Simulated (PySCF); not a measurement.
# C₅H₃NS₂: NMR shifts, electronic excitations and K edges in gas and solvents, part 2 of 2

PySCF 2.14.0. Atoms count from 0.

## 8. Excited states and response: PBE0/def2-SVPD

The job: settings as JSON, then the geometry in Å.

```
{"job": {"kind": "uv", "xc": "PBE0", "basis": "def2-SVPD", "dynamic": true, "nstates": 6, "ntriplets": 0}, "charge": 0, "multiplicity": 1}
N      3.481733     0.846287     0.470192
C      2.752140     0.173653    -0.134916
S      1.755040    -0.826957    -1.073162
C      0.168179    -0.427071    -0.387381
C     -0.558712     0.766253    -0.673377
C     -1.780299     0.768122    -0.059602
S     -2.048617    -0.670138     0.843554
C     -0.516011    -1.300521     0.422093
H     -0.181149     1.573982    -1.300519
H     -2.546616     1.541640    -0.092686
H     -0.180045    -2.269282     0.788629
```

Method: TDDFT PBE0/def2-SVPD, vertical, gas phase, core orbitals frozen in the response.

Log:

```text
coarse grid: 11600 points
cycle   1  E = -1042.2876809118  dE =  1.411e+00  |g| = 4.584e-01  |ddm| = 7.186e+00
cycle   2  E = -1042.0835386241  dE =  2.041e-01  |g| = 1.042e+00  |ddm| = 1.946e+00
cycle   3  E = -1042.3408910649  dE = -2.574e-01  |g| = 1.032e-01  |ddm| = 1.321e+00
cycle   4  E = -1042.3425910579  dE = -1.700e-03  |g| = 6.163e-02  |ddm| = 3.049e-01
cycle   5  E = -1042.3435524743  dE = -9.614e-04  |g| = 1.727e-02  |ddm| = 1.636e-01
cycle   6  E = -1042.3436304598  dE = -7.799e-05  |g| = 4.872e-03  |ddm| = 4.926e-02
cycle   7  E = -1042.3436367605  dE = -6.301e-06  |g| = 6.794e-04  |ddm| = 1.150e-02
final grid: 106640 points
cycle   8  E = -1042.4492402806  dE = -1.066e-05  |g| = 9.811e-03  |ddm| = 1.036e-01
cycle   9  E = -1042.4492035546  dE =  3.673e-05  |g| = 1.498e-02  |ddm| = 4.682e-02
cycle  10  E = -1042.4492654012  dE = -6.185e-05  |g| = 2.133e-03  |ddm| = 3.238e-02
cycle  11  E = -1042.4492664599  dE = -1.059e-06  |g| = 4.581e-04  |ddm| = 3.496e-03
cycle  12  E = -1042.4492664987  dE = -3.888e-08  |g| = 2.265e-04  |ddm| = 1.263e-03
cycle  13  E = -1042.4492665112  dE = -1.243e-08  |g| = 4.973e-05  |ddm| = 4.109e-04
cycle  14  E = -1042.4492665118  dE = -5.830e-10  |g| = 1.451e-05  |ddm| = 1.313e-04
converged SCF energy = -1042.4492665118

Static polarisability (au): isotropic 98.001, principal 75.518 87.851 130.632

Singlet excitations
state   eV       nm        f      main configurations
  1   5.1849    239.1   0.01358   H->L+1 0.35, H->L 0.34, H-1->L 0.12
  2   5.3040    233.8   0.02560   H->L+1 0.37, H->L 0.33, H-1->L 0.10
  3   5.6874    218.0   0.04746   H-1->L 0.65, H->L 0.15
  4   5.8357    212.5   0.00709   H-1->L+1 0.48, H->L+1 0.19, H-2->L 0.17
  5   5.9175    209.5   0.04784   H-2->L 0.48, H-1->L+1 0.15, H->L 0.10
  6   6.1679    201.0   0.00068   H-2->L+1 0.61, H-1->L+1 0.14, H->L+2 0.11
```

It took 68 s on 1 thread, shared host.

Frontier orbitals and where they lie:

```
orbital     eV                      atoms
 HOMO−3  -9.60  N0 37 %, C1 30 %, S2 18 %
 HOMO−2  -8.25  S6 29 %, C3 18 %, S2 16 %
 HOMO−1  -7.84  C4 22 %, C5 20 %, C7 15 %
   HOMO  -7.66  S2 29 %, C3 15 %, C7 14 %
   LUMO  -1.38  C7 25 %, S6 23 %, C5 16 %
 LUMO+1  -0.77  S2 34 %, C1 20 %, N0 20 %
 LUMO+2  -0.20  S2 19 %, S6 17 %, C4 15 %
```

With each of the 6 states as a Gaussian band of 0.4 eV half-width at 1/e, the curve within the window shown has maxima at 216 nm (ε 4,200) L/(mol cm). Beyond the last state computed it falls off for lack of states. The curve at chosen wavelengths:

nm, ε (L/mol/cm) and a bar:
```
      192        374 ##
      195        721 #####
      198       1229 ########
      201       1871 #############
      204       2574 ##################
      208       3427 #########################
      211       3882 ############################
      214       4120 ##############################
      217       4144 ##############################
      220       3995 #############################
      223       3735 ###########################
      226       3420 #########################
      229       3089 ######################
      233       2653 ###################
      236       2337 #################
      239       2027 ##############
      242       1725 ############
      245       1435 ##########
      248       1164 ########
      251        918 ######
      254        705 ####
      258        474 ###
      261        342 ##
      264        240 #
      267        165 
      270        110
```

Further results of this job:

```
           property  computed
  dipole moment (D)      4.31
polarisability (Å³)     14.52
 HOMO–LUMO gap (eV)      6.28
      −ε(HOMO) (eV)      7.66
C6 with itself (au)      3509
```

## 9. Excited states and response: PBE0/def2-SVPD in chloroform

Settings changed since step 8:

```diff
@@ -1,2 +1,2 @@
-{"job": {"kind": "uv", "xc": "PBE0", "basis": "def2-SVPD", "dynamic": true, "nstates": 6, "ntriplets": 0}, "charge": 0, "multiplicity": 1}
+{"job": {"kind": "uv", "xc": "PBE0", "basis": "def2-SVPD", "solvent": "chloroform", "nstates": 6, "ntriplets": 0}, "charge": 0, "multiplicity": 1}
 N      3.481733     0.846287     0.470192
```

Level: TDDFT PBE0/def2-SVPD, vertical, IEF-PCM chloroform (non-equilibrium linear response), core orbitals frozen in the response.

Log:

```text
coarse grid: 11600 points
cycle   1  E = -1042.3031235739  dE =  1.396e+00  |g| = 4.330e-01  |ddm| = 7.200e+00
cycle   2  E = -1042.1617007725  dE =  1.414e-01  |g| = 8.986e-01  |ddm| = 1.857e+00
cycle   3  E = -1042.3494567069  dE = -1.878e-01  |g| = 9.150e-02  |ddm| = 1.248e+00
cycle   4  E = -1042.3509732601  dE = -1.517e-03  |g| = 4.680e-02  |ddm| = 2.261e-01
cycle   5  E = -1042.3515304432  dE = -5.572e-04  |g| = 1.075e-02  |ddm| = 1.212e-01
cycle   6  E = -1042.3515588254  dE = -2.838e-05  |g| = 4.177e-03  |ddm| = 3.247e-02
cycle   7  E = -1042.3515634189  dE = -4.593e-06  |g| = 4.782e-04  |ddm| = 9.407e-03
final grid: 106640 points
cycle   8  E = -1042.4571376757  dE = -1.232e-05  |g| = 9.358e-03  |ddm| = 1.031e-01
cycle   9  E = -1042.4571129532  dE =  2.472e-05  |g| = 1.326e-02  |ddm| = 4.205e-02
cycle  10  E = -1042.4571610870  dE = -4.813e-05  |g| = 1.633e-03  |ddm| = 2.649e-02
cycle  11  E = -1042.4571616827  dE = -5.958e-07  |g| = 3.743e-04  |ddm| = 2.372e-03
cycle  12  E = -1042.4571617092  dE = -2.645e-08  |g| = 1.673e-04  |ddm| = 1.052e-03
cycle  13  E = -1042.4571617160  dE = -6.820e-09  |g| = 4.196e-05  |ddm| = 3.500e-04
cycle  14  E = -1042.4571617164  dE = -4.145e-10  |g| = 1.279e-05  |ddm| = 1.209e-04
converged SCF energy = -1042.4571617164

Static polarisability (au): isotropic 125.124, principal 96.861 113.065 165.446

Singlet excitations
state   eV       nm        f      main configurations
  1   5.1690    239.9   0.00597   H-1->L+1 0.35, H->L+1 0.26, H-1->L 0.14
  2   5.4533    227.4   0.08408   H-1->L 0.51, H->L 0.13, H->L+1 0.11
  3   5.5475    223.5   0.04216   H->L 0.57, H-1->L 0.16, H->L+1 0.11
  4   5.6585    219.1   0.02469   H->L+1 0.47, H-1->L+1 0.16, H-1->L 0.09
  5   5.8961    210.3   0.05004   H-2->L 0.64, H->L 0.09, H->L+2 0.09
  6   6.0251    205.8   0.01049   H-2->L+1 0.65, H-1->L+1 0.21
```

Wall time 51 s (1 thread, shared host).

Key values: HOMO -7.48 eV, LUMO -1.17 eV; lowest singlet 5.17 eV.

## 10. Excited states and response: PBE0/def2-SVPD in dichloromethane

Settings changed since step 9:

```diff
@@ -1,2 +1,2 @@
-{"job": {"kind": "uv", "xc": "PBE0", "basis": "def2-SVPD", "solvent": "chloroform", "nstates": 6, "ntriplets": 0}, "charge": 0, "multiplicity": 1}
+{"job": {"kind": "uv", "xc": "PBE0", "basis": "def2-SVPD", "solvent": "dichloromethane", "nstates": 6, "ntriplets": 0}, "charge": 0, "multiplicity": 1}
 N      3.481733     0.846287     0.470192
```

Level: TDDFT PBE0/def2-SVPD, vertical, IEF-PCM dichloromethane (non-equilibrium linear response), core orbitals frozen in the response.

Log:

```text
coarse grid: 11600 points
cycle   1  E = -1042.3057275879  dE =  1.393e+00  |g| = 4.291e-01  |ddm| = 7.203e+00
cycle   2  E = -1042.1728812380  dE =  1.328e-01  |g| = 8.766e-01  |ddm| = 1.858e+00
cycle   3  E = -1042.3510711987  dE = -1.782e-01  |g| = 9.001e-02  |ddm| = 1.243e+00
cycle   4  E = -1042.3525577457  dE = -1.487e-03  |g| = 4.484e-02  |ddm| = 2.151e-01
cycle   5  E = -1042.3530706214  dE = -5.129e-04  |g| = 9.801e-03  |ddm| = 1.151e-01
cycle   6  E = -1042.3530937972  dE = -2.318e-05  |g| = 4.047e-03  |ddm| = 3.033e-02
cycle   7  E = -1042.3530981098  dE = -4.313e-06  |g| = 4.487e-04  |ddm| = 9.063e-03
final grid: 106640 points
cycle   8  E = -1042.4586665001  dE = -1.253e-05  |g| = 9.301e-03  |ddm| = 1.031e-01
cycle   9  E = -1042.4586433380  dE =  2.316e-05  |g| = 1.303e-02  |ddm| = 4.134e-02
cycle  10  E = -1042.4586896803  dE = -4.634e-05  |g| = 1.595e-03  |ddm| = 2.558e-02
cycle  11  E = -1042.4586902434  dE = -5.631e-07  |g| = 3.650e-04  |ddm| = 2.234e-03
cycle  12  E = -1042.4586902688  dE = -2.540e-08  |g| = 1.588e-04  |ddm| = 1.050e-03
cycle  13  E = -1042.4586902750  dE = -6.197e-09  |g| = 4.059e-05  |ddm| = 3.452e-04
cycle  14  E = -1042.4586902754  dE = -3.918e-10  |g| = 1.239e-05  |ddm| = 1.189e-04
converged SCF energy = -1042.4586902754

Static polarisability (au): isotropic 131.612, principal 102.686 119.353 172.798

Singlet excitations
state   eV       nm        f      main configurations
  1   5.1583    240.4   0.00547   H-1->L+1 0.34, H->L+1 0.24, H-1->L 0.14
  2   5.4767    226.4   0.08676   H-1->L 0.58, H->L+1 0.17
  3   5.5229    224.5   0.03183   H->L 0.61, H-1->L+1 0.12, H->L+1 0.11
  4   5.6416    219.8   0.03424   H->L+1 0.43, H->L 0.14, H-1->L+1 0.12
  5   5.8932    210.4   0.03839   H-2->L 0.59, H-1->L+1 0.12
  6   6.0094    206.3   0.01661   H-2->L+1 0.61, H-1->L+1 0.19
```

Run time: 46 s. Hardware: 1 thread, shared host.

Key values: HOMO -7.45 eV, LUMO -1.14 eV; lowest singlet 5.16 eV.

## 11. Core excitations: BHandHLYP/def2-SVPD+aug-pcX-1+pcseg-1

Settings changed since step 10:

```diff
@@ -1,2 +1,2 @@
-{"job": {"kind": "uv", "xc": "PBE0", "basis": "def2-SVPD", "solvent": "dichloromethane", "nstates": 6, "ntriplets": 0}, "charge": 0, "multiplicity": 1}
+{"job": {"kind": "xas", "xc": "BHandHLYP", "basis": {"default": "aug-pcX-1", "H": "pcseg-1", "S": "def2-SVPD"}}, "charge": 0, "multiplicity": 1}
 N      3.481733     0.846287     0.470192
```

Level: core-valence-separated TDA BHandHLYP/aug-pcX-1 H:pcseg-1 S:def2-SVPD, K edges, non-relativistic, gas phase.

Log:

```text
coarse grid: 11600 points
cycle   1  E = -1042.8295915404  dE =  1.674e+00  |g| = 5.047e-01  |ddm| = 5.553e+00
cycle   2  E = -1042.7438825092  dE =  8.571e-02  |g| = 8.536e-01  |ddm| = 1.678e+00
cycle   3  E = -1042.9028419314  dE = -1.590e-01  |g| = 5.991e-02  |ddm| = 8.779e-01
cycle   4  E = -1042.9035619206  dE = -7.200e-04  |g| = 4.250e-02  |ddm| = 1.728e-01
cycle   5  E = -1042.9040014732  dE = -4.396e-04  |g| = 1.107e-02  |ddm| = 7.670e-02
cycle   6  E = -1042.9040340755  dE = -3.260e-05  |g| = 4.188e-03  |ddm| = 2.562e-02
cycle   7  E = -1042.9040389085  dE = -4.833e-06  |g| = 1.283e-03  |ddm| = 8.656e-03
final grid: 106640 points
cycle   8  E = -1042.9931582134  dE = -6.508e-05  |g| = 2.598e-03  |ddm| = 8.562e-02
cycle   9  E = -1042.9931581385  dE =  7.491e-08  |g| = 2.409e-03  |ddm| = 7.569e-03
cycle  10  E = -1042.9931593671  dE = -1.229e-06  |g| = 6.779e-04  |ddm| = 3.475e-03
cycle  11  E = -1042.9931594331  dE = -6.595e-08  |g| = 4.207e-04  |ddm| = 9.419e-04
cycle  12  E = -1042.9931594713  dE = -3.824e-08  |g| = 4.357e-05  |ddm| = 4.560e-04
cycle  13  E = -1042.9931594720  dE = -6.903e-10  |g| = 2.959e-05  |ddm| = 1.119e-04
converged SCF energy = -1042.9931594720

C K edge
   eV          f      from atoms
  283.312   0.05681   C7
  283.434   0.04491   C4
  283.461   0.07436   C5
  283.966   0.05230   C1
  284.105   0.05443   C3
  284.527   0.06650   C1
  285.308   0.04312   C3
  285.612   0.00560   C4
  285.800   0.02061   C1
  286.043   0.03621   C5
  286.237   0.03544   C7
  286.298   0.01650   C4
  286.804   0.00484   C3
  286.842   0.02183   C5
  286.927   0.01633   C7
  286.951   0.00172   C4
  287.129   0.00102   C5
  287.197   0.00453   C4
  287.414   0.00442   C4
  287.421   0.00071   C1
  287.534   0.00286   C3
  287.659   0.00089   C7
  287.771   0.00318   C5
  287.965   0.00134   C4

N K edge
   eV          f      from atoms
  396.594   0.06409   N0
  397.727   0.05985   N0
  400.549   0.00613   N0
  401.188   0.00024   N0
  401.874   0.00378   N0
  402.175   0.00145   N0
  402.357   0.00048   N0
  402.462   0.00149   N0
```

Wall time 49 s (1 thread, shared host).

## 12. Side by side: NMR shifts

Shifts (ppm) of some atoms, chosen among heavy atoms and hydrogens apart, with basis size and wall time:

```
                             run     C3     C1   H10    H8     N0   S6   S2  functions  time
     PBE0/pcSseg-1 in chloroform  123.2  121.2  7.91  7.58  321.5  246  -26        165  44 s
PBE0/pcSseg-1 in dichloromethane  122.9  122.4  7.97  7.60  318.8  246  -26        165  35 s
          PBE0/pcSseg-1 in water  122.6  123.6  8.03  7.63  315.8  247  -25        165  40 s
     WP04/pcSseg-1 in chloroform  125.7  118.5  7.69  7.27  308.0  257   15        165  42 s
  wB97X-D/pcSseg-1 in chloroform  124.8  123.3  7.98  7.56  319.7  245  -24        165  54 s
```

## 13. Side by side: electronic excitations

Excitations and ground-state properties, with basis size and wall time:

```
                              run  lowest singlet (eV)  brightest (eV)      f  gap (eV)  α (Å³)  μ (D)  functions  time
                   PBE0/def2-SVPD                 5.18            5.92  0.048      6.28   14.52   4.31        198  68 s
     PBE0/def2-SVPD in chloroform                 5.17            5.45  0.084      6.31   18.54   5.26        198  51 s
PBE0/def2-SVPD in dichloromethane                 5.16            5.48  0.087      6.31   19.50   5.44        198  46 s
```

The continuum's effect on the ground state:

```
        solvent     ε  polarisation energy (Eh)  μ (D)
     chloroform  4.71                   -0.0091   5.26
dichloromethane  8.93                   -0.0111   5.44
```

## 14. Outcome

This closing draws on all 2 parts.

| quantity | value |
| --- | --- |
| point group | C1 |
| rotational constants (main isotopes) | 3.66, 0.83, 0.79 GHz |
| ¹³C shifts against TMS (PBE0/pcSseg-1, chloroform) | 145.1, 138.5, 137.8, 123.2, 121.2 ppm |
| ¹H shifts against TMS (PBE0/pcSseg-1, chloroform) | 7.91, 7.62, 7.58 ppm |
| ¹⁵N shifts against NH3 (PBE0/pcSseg-1, chloroform) | 321.5 ppm |
| ³³S shifts against CS2 (PBE0/pcSseg-1, chloroform) | 246, -26 ppm |
| lowest singlet (PBE0/def2-SVPD) | 5.18 eV (239 nm), f = 0.014 |
| brightest single state of those computed | state 5, 5.92 eV, f = 0.048 |
| C K edge | first line 283.31 eV, strongest 283.46 eV (f = 0.074) |
| N K edge | first line 396.59 eV, strongest 396.59 eV (f = 0.064) |
| range of the shift of N0 (PBE0/pcSseg-1 runs) | 315.8 to 321.5 ppm |
| range of the lowest singlet | 5.16 to 5.18 eV |

**Reading.** Relaxing lowered the energy by 0.080 eV in 14 steps; the close pair that moved most is C5–H9, from 1.071 to 1.089 Å. No frequency check was run at this level, so the end point may be a saddle. At PBE0/pcSseg-1: The widest tensor belongs to N0: span 500 ppm, with a paramagnetic part of -392 ppm. NICS(1)zz of -27 ppm above the planar ring from C3 marks a diatropic (aromatic) ring current. The lowest singlet, at 5.18 eV, is HOMO→LUMO+1 0.35, HOMO→LUMO 0.34 and is weak; of the 6 states computed, the strongest absorption comes from state 5 at 5.92 eV. At the C edge the strongest single line lifts a 1s electron of C5 into several orbitals, led by LUMO (weight 0.63), 0.1 eV above the first line. Absolute edge energies from this method are off by several eV; spacings are better. At one level, PBE0/pcSseg-1: Across the 3 runs the shift of N0 moves most, between 315.8 (PBE0/pcSseg-1 in water) and 321.5 ppm (PBE0/pcSseg-1 in chloroform).
